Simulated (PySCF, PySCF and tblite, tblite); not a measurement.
# ethyl trifluoroacetate (C₄H₅F₃O₂): a path driven as rotation about a bond, and NMR exchange

Aim: the barrier and rate of rotation about a bond in ethyl trifluoroacetate (C₄H₅F₃O₂) (`CCOC(=O)C(F)(F)F`), and what it does to NMR lines.

Programs: PySCF 2.14.0 with density-fitted response routines of our own, and tblite 0.8.0. All values are computed, except where a source is named. Atoms count from 0 throughout.

### Step 1. The starting structure

14 atoms, charge 0, multiplicity 1; geometry from: force field or distance geometry start.

Bonds of the start (Å): C0–C1 1.50, C0–H10 1.10, C0–H11 1.09, C0–H9 1.09, C1–H12 1.10, C1–H13 1.10, C1–O2 1.45, C3–C5 1.52, C3–O4 1.23, C5–F6 1.37, C5–F7 1.37, C5–F8 1.37, O2–C3 1.37.

### Step 2. GFN2-xTB relaxation, start minimum

Job settings and geometry (Å):

```
{"job": {"xc": "GFN2-xTB", "basis": "xTB", "kind": "relax"}, "charge": 0, "multiplicity": 1}
C     -1.983700    -0.139400    -0.624200
C     -1.171200    -0.654900     0.526900
O      0.235800    -0.670400     0.192300
C      0.910300     0.508700     0.401600
O      0.398000     1.517100     0.875300
C      2.369200     0.348300    -0.006200
F      2.512100     0.108200    -1.342400
F      3.129600     1.461500     0.263000
F      2.995900    -0.689200     0.637600
H     -1.733300     0.898500    -0.853700
H     -3.062900    -0.183100    -0.392100
H     -1.806400    -0.728800    -1.524900
H     -1.452600    -1.694300     0.761100
H     -1.341400    -0.082700     1.448100
```

Started as:

```sh
$ OMP_NUM_THREADS=1 python ens_run.py task.json out
```

This one command runs the whole study; its stages follow in the order run.

The log of the run:

```text
step      E/eV     max force
  0    -909.88656    2.855
  1    -910.05641    3.069
  2    -910.08905    1.507
  3    -910.11226    0.390
  4    -910.11903    0.288
  5    -910.13058    0.434
  6    -910.13534    0.285
  7    -910.13782    0.100
  8    -910.13905    0.132
  9    -910.13974    0.093
 10    -910.14010    0.043
 11    -910.14035    0.043
 12    -910.14056    0.059
 13    -910.14074    0.052
 14    -910.14091    0.039
 15    -910.14106    0.040
 16    -910.14122    0.047
 17    -910.14138    0.042
 18    -910.14153    0.026
 19    -910.14166    0.027
 20    -910.14176    0.031
 21    -910.14184    0.029
 22    -910.14189    0.016
 23    -910.14193    0.014
 24    -910.14197    0.023
 25    -910.14202    0.024
 26    -910.14207    0.018
 27    -910.14211    0.018
 28    -910.14214    0.017
 29    -910.14217    0.017
 30    -910.14219    0.012
 31    -910.14221    0.010
 32    -910.14222    0.011
 33    -910.14223    0.013
 34    -910.14225    0.014
 35    -910.14228    0.014
 36    -910.14231    0.016
 37    -910.14235    0.019
 38    -910.14239    0.026
 39    -910.14243    0.021
 40    -910.14245    0.010
 41    -910.14247    0.010
 42    -910.14248    0.015
 43    -910.14251    0.021
 44    -910.14254    0.021
 45    -910.14256    0.011
 46    -910.14257    0.006
 47    -910.14258    0.005
 48    -910.14258    0.006
 49    -910.14258    0.005
 50    -910.14259    0.003
 51    -910.14259    0.003
 52    -910.14259    0.004
 53    -910.14259    0.004
 54    -910.14259    0.003
 55    -910.14259    0.002
```

Gain 0.256 eV; displacement 0.05 Å root mean square.

### Step 3. Relaxed scan, rotation

Job settings and geometry (Å):

```
{"job": {"xc": "GFN2-xTB", "basis": "xTB", "coordinate": [["t", [4, 3, 2, 1], 0.5], ["t", [5, 3, 2, 1], 0.5]], "kind": "drive"}, "charge": 0, "multiplicity": 1}
C     -1.985798    -0.133319    -0.635612
C     -1.161610    -0.652946     0.530788
O      0.243968    -0.618412     0.221240
C      0.879065     0.510325     0.423688
O      0.450594     1.533941     0.865225
C      2.367693     0.330772    -0.007554
F      2.457619     0.075340    -1.318900
F      3.086334     1.421764     0.241656
F      2.942168    -0.691276     0.636779
H     -1.769272     0.917336    -0.812444
H     -3.041638    -0.239023    -0.405231
H     -1.760757    -0.698094    -1.536702
H     -1.372017    -1.704343     0.731363
H     -1.337027    -0.052537     1.428198
```

The log of the run:

```text
point  coordinate     E/eV
  0    -74.100     -910.10661
  1    -59.600     -910.00868
  2    -44.900     -909.86648
  3    -30.000     -909.70097
  4    -14.800     -909.53189
  5      0.800     -909.40615
  6     16.400     -909.35683
  7     32.300     -909.59405
  8     47.300     -909.76231
  9     61.900     -909.83331
 10     76.600     -909.86530
 11     91.400     -909.86412
```

The highest point is number 6, 17.3 kcal/mol above the first.

### Step 4. Nudged elastic band, leg 1

Changed since step 3:

```diff
@@ -1,2 +1,2 @@
-{"job": {"xc": "GFN2-xTB", "basis": "xTB", "coordinate": [["t", [4, 3, 2, 1], 0.5], ["t", [5, 3, 2, 1], 0.5]], "kind": "drive"}, "charge": 0, "multiplicity": 1}
+{"job": {"xc": "GFN2-xTB", "basis": "xTB", "kind": "neb"}, "charge": 0, "multiplicity": 1}
 C     -1.985798    -0.133319    -0.635612
```

The log of the run:

```text
image   E - E0 / eV
  0       0.0000
  1       0.0856
  2       0.3600
  3       0.7877
  4       0.4762
  5       0.3150
  6       0.2717
```

The highest point is number 3, 18.2 kcal/mol above the first.

### Step 5. Saddle search, leg 1

Job settings and geometry (Å):

```
{"job": {"xc": "GFN2-xTB", "basis": "xTB", "kind": "saddle"}, "charge": 0, "multiplicity": 1}
C     -1.451641    -0.174713    -0.824559
C     -1.261708    -0.599318     0.618297
O      0.018441    -0.337449     1.229700
C      0.933915     0.577706     0.975379
O      1.243169     1.439849     1.738601
C      1.873856     0.330811    -0.268562
F      1.271664     0.095949    -1.440665
F      2.675552     1.378353    -0.449818
F      2.644365    -0.738009    -0.014079
H     -1.170034     0.866226    -0.969237
H     -2.507079    -0.277170    -1.064661
H     -0.885261    -0.795136    -1.511991
H     -1.391210    -1.678772     0.726871
H     -1.994029    -0.088327     1.254722
```

The log of the run:

```text
step      E/eV     max force
  0    -909.35493   0.0230
  1    -909.36027   0.1445
  2    -909.35667   0.0412
  3    -909.35914   0.0347
  4    -909.36305   0.0982
  5    -909.36036   0.0263
  6    -909.36270   0.0249
  7    -909.36623   0.0587
  8    -909.36410   0.0253
  9    -909.36557   0.0283
 10    -909.36710   0.0295
 11    -909.36870   0.0286
 12    -909.37099   0.0347
 13    -909.37337   0.0391
 14    -909.37580   0.0425
 15    -909.37829   0.0445
 16    -909.38088   0.0394
 17    -909.38454   0.0525
 18    -909.38827   0.0620
 19    -909.39204   0.0673
 20    -909.39586   0.0689
 21    -909.39984   0.0570
 22    -909.40534   0.0816
 23    -909.41088   0.0985
 24    -909.41649   0.1014
 25    -909.42213   0.0990
 26    -909.43007   0.1013
 27    -909.43744   0.1487
 28    -909.44469   0.1519
 29    -909.45157   0.1401
 30    -909.45917   0.1961
 31    -909.46627   0.1387
 32    -909.47052   0.2234
 33    -909.47390   0.1730
 34    -909.47248   0.5754
 35    -909.47599   0.0729
 36    -909.47786   0.0284
 37    -909.47997   0.1028
 38    -909.47886   0.0102
 39    -909.48013   0.0304
 40    -909.47939   0.0076
 41    -909.48011   0.0081
 42    -909.48079   0.0117
 43    -909.48145   0.0095
 44    -909.48229   0.0148
 45    -909.48304   0.0146
 46    -909.48390   0.0144
 47    -909.48445   0.0273
 48    -909.48472   0.0279
 49    -909.48479   0.0030
lowest wavenumbers (cm-1): -120.1 55.5 61.6 150.4 181.3 220.0
```

Point group C1; 1 imaginary mode, 120i cm⁻¹, carried by O4, O2, C0. It was not shown to link both ends.

### Step 6. Saddle search, leg 1

Job settings and geometry (Å):

```
{"job": {"xc": "GFN2-xTB", "basis": "xTB", "kind": "saddle"}, "charge": 0, "multiplicity": 1}
C     -1.449567    -0.182082    -0.823901
C     -1.264269    -0.610740     0.617533
O      0.028082    -0.379927     1.213638
C      0.930245     0.555001     0.979256
O      1.230427     1.400905     1.764066
C      1.873661     0.354643    -0.271821
F      1.276591     0.141839    -1.450453
F      2.657889     1.420318    -0.424135
F      2.662719    -0.707140    -0.045937
H     -1.179349     0.863183    -0.960353
H     -2.501346    -0.294805    -1.076096
H     -0.867062    -0.791987    -1.507905
H     -1.417158    -1.686561     0.727657
H     -1.980862    -0.082647     1.258451
```

The log of the run:

```text
step      E/eV     max force
  0    -909.35683   0.0982
  1    -909.36531   0.1120
  2    -909.37799   0.2189
  3    -909.37193   0.1203
  4    -909.38131   0.1663
  5    -909.39434   0.1943
  6    -909.41064   0.2206
  7    -909.42979   0.2476
  8    -909.45141   0.2943
  9    -909.47235   0.3118
 10    -909.50371   0.3312
 11    -909.53259   0.3185
 12    -909.56876   0.3494
 13    -909.58881   0.3436
 14    -909.64588   0.5989
 15    -909.60704   0.2684
 16    -909.63973   0.2542
 17    -909.68134   0.2924
 18    -909.71516   0.2731
 19    -909.75249   0.2670
 20    -909.77746   0.4454
 21    -909.77284   0.1686
 22    -909.79905   0.1435
 23    -909.82969   0.1447
 24    -909.85968   0.1703
 25    -909.89419   0.1653
 26    -909.92569   0.1810
 27    -909.94612   0.3518
 28    -909.93706   0.1287
 29    -909.95180   0.1461
 30    -909.96340   0.1664
 31    -909.97339   0.1401
 32    -909.98619   0.1985
 33    -909.98341   0.3518
 34    -909.98783   0.1316
 35    -909.99735   0.1048
 36    -910.01231   0.0949
 37    -910.03210   0.1011
 38    -910.05721   0.1413
 39    -910.07475   0.1279
 40    -910.09489   0.1590
 41    -910.11213   0.1360
 42    -910.12079   0.1506
 43    -910.12371   0.3005
 44    -910.12482   0.0615
 45    -910.12716   0.0787
 46    -910.12725   0.0238
 47    -910.12634   0.0641
 48    -910.12687   0.0241
 49    -910.12599   0.0573
 50    -910.12656   0.0077
 51    -910.12628   0.0092
 52    -910.12594   0.0229
 53    -910.12550   0.0157
 54    -910.12510   0.0475
 55    -910.12535   0.0082
 56    -910.12510   0.0057
 57    -910.12456   0.0121
 58    -910.12423   0.0386
 59    -910.12443   0.0136
 60    -910.12434   0.0055
 61    -910.12419   0.0061
 62    -910.12391   0.0108
 63    -910.12366   0.0073
 64    -910.12345   0.0274
 65    -910.12356   0.0054
 66    -910.12346   0.0046
 67    -910.12322   0.0121
 68    -910.12298   0.0065
 69    -910.12271   0.0282
 70    -910.12286   0.0088
lowest wavenumbers (cm-1): -23.5 22.2 87.5 131.0 197.9 232.0
```

The run did not converge, so its numbers are no properties of the molecule.

Point group C1; 1 imaginary mode, 24i cm⁻¹, carried by C0, C1, O2, O4.

### Step 7. Shieldings, start: revPBE/pcSseg-1 in tetrahydrofuran

Job settings and geometry (Å):

```
{"job": {"kind": "nmr", "xc": "revPBE", "basis": "pcSseg-1", "solvent": "tetrahydrofuran", "pop": false}, "charge": 0, "multiplicity": 1}
C     -1.985798    -0.133319    -0.635612
C     -1.161610    -0.652946     0.530788
O      0.243968    -0.618412     0.221240
C      0.879065     0.510325     0.423688
O      0.450594     1.533941     0.865225
C      2.367693     0.330772    -0.007554
F      2.457619     0.075340    -1.318900
F      3.086334     1.421764     0.241656
F      2.942168    -0.691276     0.636779
H     -1.769272     0.917336    -0.812444
H     -3.041638    -0.239023    -0.405231
H     -1.760757    -0.698094    -1.536702
H     -1.372017    -1.704343     0.731363
H     -1.337027    -0.052537     1.428198
```

The log of the run:

```text
coarse grid: 12880 points
cycle   1  E = -604.7772977573  dE =  1.447e+00  |g| = 1.286e+00  |ddm| = 3.347e+00
cycle   2  E = -603.4886204904  dE =  1.289e+00  |g| = 2.972e+00  |ddm| = 2.565e+00
cycle   3  E = -605.0093798762  dE = -1.521e+00  |g| = 5.253e-01  |ddm| = 2.114e+00
cycle   4  E = -605.0518507040  dE = -4.247e-02  |g| = 2.538e-01  |ddm| = 4.616e-01
cycle   5  E = -605.0625837784  dE = -1.073e-02  |g| = 6.271e-02  |ddm| = 1.630e-01
cycle   6  E = -605.0633501648  dE = -7.664e-04  |g| = 1.761e-02  |ddm| = 4.637e-02
cycle   7  E = -605.0634094958  dE = -5.933e-05  |g| = 5.212e-03  |ddm| = 1.262e-02
cycle   8  E = -605.0634139939  dE = -4.498e-06  |g| = 1.652e-03  |ddm| = 3.654e-03
final grid: 128920 points
cycle   9  E = -605.1934820918  dE = -4.972e-05  |g| = 2.164e-02  |ddm| = 3.934e-02
cycle  10  E = -605.1932165218  dE =  2.656e-04  |g| = 4.386e-02  |ddm| = 3.667e-02
cycle  11  E = -605.1935615767  dE = -3.451e-04  |g| = 6.381e-03  |ddm| = 2.582e-02
cycle  12  E = -605.1935690932  dE = -7.516e-06  |g| = 1.271e-03  |ddm| = 4.049e-03
cycle  13  E = -605.1935693569  dE = -2.637e-07  |g| = 4.336e-04  |ddm| = 1.004e-03
cycle  14  E = -605.1935693993  dE = -4.240e-08  |g| = 4.286e-05  |ddm| = 3.342e-04
cycle  15  E = -605.1935693997  dE = -3.347e-10  |g| = 1.914e-05  |ddm| = 4.592e-05
converged SCF energy = -605.1935693997

GIAO shielding tensors (ppm)
atom      isotropic    diamagn.    paramagn.     s11        s22        s33       span
  0 C      166.503     248.809     -82.307    146.785    170.280    182.444     35.659
  1 C      114.666     246.268    -131.602     70.086    112.409    161.503     91.417
  2 O      105.509     403.438    -297.930    -59.611    144.162    231.974    291.585
  3 C       22.555     254.307    -231.752    -70.836     61.383     77.118    147.954
  4 O      -61.212     403.637    -464.849   -294.569   -210.561    321.495    616.064
  5 C       54.924     244.383    -189.459     37.961     53.552     73.259     35.299
  6 F      241.985     474.023    -232.038    163.021    230.511    332.423    169.402
  7 F      254.281     466.722    -212.441    180.444    250.884    331.515    151.071
  8 F      243.808     471.608    -227.800    165.222    232.243    333.959    168.737
  9 H       30.151      31.601      -1.451     25.869     30.174     34.409      8.540
 10 H       30.550      28.101       2.449     26.709     27.427     37.515     10.807
 11 H       30.341      30.504      -0.163     26.694     28.642     35.685      8.991
 12 H       27.368      29.660      -2.292     22.266     27.555     32.284     10.018
 13 H       26.547      30.950      -4.403     22.618     26.720     30.303      7.685
```

It took 18 s on 1 thread of Intel Xeon Platinum 8488C, shared host; peak memory 0.73 GiB.

Key values: HOMO -7.11 eV, LUMO -1.71 eV; dipole 3.76 D.

### Step 8. Shieldings, saddle of leg 1: revPBE/pcSseg-1 in tetrahydrofuran

Job settings and geometry (Å):

```
{"job": {"kind": "nmr", "xc": "revPBE", "basis": "pcSseg-1", "solvent": "tetrahydrofuran", "pop": false}, "charge": 0, "multiplicity": 1}
C     -1.318346    -0.554537    -0.841827
C     -1.231753    -0.462075     0.671362
O      0.112645    -0.474509     1.194945
C      0.963243     0.535545     1.056510
O      1.233488     1.329541     1.900090
C      1.748759     0.556360    -0.308864
F      1.207137     1.444513    -1.160886
F      3.018668     0.910456    -0.122035
F      1.743267    -0.630805    -0.922210
H     -0.971237     0.356075    -1.323269
H     -2.358305    -0.708960    -1.117103
H     -0.733875    -1.395398    -1.206491
H     -1.678161    -1.343021     1.135996
H     -1.735529     0.436814     1.043782
```

The log of the run:

```text
coarse grid: 12880 points
cycle   1  E = -604.7395614399  dE =  1.442e+00  |g| = 1.315e+00  |ddm| = 3.326e+00
cycle   2  E = -603.3416214347  dE =  1.398e+00  |g| = 3.079e+00  |ddm| = 2.662e+00
cycle   3  E = -604.9983236098  dE = -1.657e+00  |g| = 4.569e-01  |ddm| = 2.133e+00
cycle   4  E = -605.0270218411  dE = -2.870e-02  |g| = 2.670e-01  |ddm| = 4.568e-01
cycle   5  E = -605.0389800464  dE = -1.196e-02  |g| = 6.708e-02  |ddm| = 1.866e-01
cycle   6  E = -605.0398583135  dE = -8.783e-04  |g| = 1.699e-02  |ddm| = 5.197e-02
cycle   7  E = -605.0399158784  dE = -5.756e-05  |g| = 4.926e-03  |ddm| = 1.341e-02
cycle   8  E = -605.0399199341  dE = -4.056e-06  |g| = 1.596e-03  |ddm| = 3.425e-03
final grid: 128920 points
cycle   9  E = -605.1701688368  dE = -2.755e-05  |g| = 2.409e-02  |ddm| = 3.871e-02
cycle  10  E = -605.1697244956  dE =  4.443e-04  |g| = 5.440e-02  |ddm| = 4.529e-02
cycle  11  E = -605.1702638985  dE = -5.394e-04  |g| = 8.663e-03  |ddm| = 3.303e-02
cycle  12  E = -605.1702780641  dE = -1.417e-05  |g| = 1.152e-03  |ddm| = 5.478e-03
cycle  13  E = -605.1702782796  dE = -2.154e-07  |g| = 4.050e-04  |ddm| = 1.037e-03
cycle  14  E = -605.1702783169  dE = -3.735e-08  |g| = 3.746e-05  |ddm| = 3.251e-04
cycle  15  E = -605.1702783171  dE = -2.212e-10  |g| = 1.866e-05  |ddm| = 3.745e-05
converged SCF energy = -605.1702783171

GIAO shielding tensors (ppm)
atom      isotropic    diamagn.    paramagn.     s11        s22        s33       span
  0 C      163.941     250.454     -86.513    148.169    166.406    177.248     29.078
  1 C      103.349     244.544    -141.195     59.204     88.607    162.236    103.032
  2 O      145.481     402.801    -257.320     50.495    131.905    254.041    203.546
  3 C       14.776     250.859    -236.083    -80.060     58.481     65.905    145.965
  4 O     -156.612     399.110    -555.722   -437.138   -324.359    291.661    728.799
  5 C       54.796     244.450    -189.654     36.578     52.358     75.453     38.875
  6 F      241.066     474.829    -233.763    162.768    230.175    330.256    167.487
  7 F      249.010     466.990    -217.980    176.190    241.114    329.726    153.537
  8 F      245.444     476.523    -231.079    167.921    240.302    328.110    160.189
  9 H       29.853      32.340      -2.487     25.593     30.010     33.957      8.365
 10 H       30.470      28.707       1.763     26.521     27.576     37.314     10.793
 11 H       29.818      31.266      -1.447     26.489     29.289     33.678      7.190
 12 H       26.818      28.661      -1.843     21.865     27.339     31.249      9.384
 13 H       26.982      29.879      -2.896     21.993     27.294     31.660      9.668
```

Run time: 24 s. Hardware: 1 thread of Intel Xeon Platinum 8488C, shared host; peak memory 0.72 GiB.

In short: HOMO -7.08 eV, LUMO -2.41 eV; dipole 3.98 D.

The fields below are evaluated on a grid from the run's orbitals.

Frontier orbitals at revPBE/pcSseg-1, with the share of their density that lies nearest to each atom:

```csv
orbital,energy (eV),lies on
HOMO,-7.08,O4 53 %; O2 26 %
LUMO,-2.41,C3 43 %; O4 30 %; O2 8 %
```

ELF in a plane through or near 5 of the atoms.

Ten even steps from ' ' (0.00) to '@' (0.99):
```
                                                        
                                                        
                    ..                                  
              ..--++**++..                              
            ..--**%%%%##..                              
            --**%%##%%**..  ::  ..::..                  
            --**%%**##**::----..==**--..                
              ..==##++..++**++==++##**--..              
        ..--::..  ==++::++++--==....--..                
        ==##%%**::##@@%%--....==%%%%++..                
      ..++%%%%##**..--**..    ==%%##**##%%##==          
      ..++%%%%##++....--    ..++::@@**@@@@@@%%..        
        --****--..--::..    ::**##==##@@@@@@%%          
          ::..              ..--====--**%%%%--          
                                ....  ......            
                                                        
                                                        
                                                        
                                                        
                                                        
```
The map spans 11.4 Å across and 9.0 Å up, centred on the molecule. Atoms in the plane (x, y in Å): C0 (1.5, -0.7), C1 (1.3, 0.8), C3 (-1.2, 1.0), C5 (-1.8, -0.5), H10 (2.5, -0.9).

On the surface of density 0.002 e/bohr³ the electrostatic potential runs from -1.44 V near O4 to 1.49 V near H13.

[end of part 1 of 2]
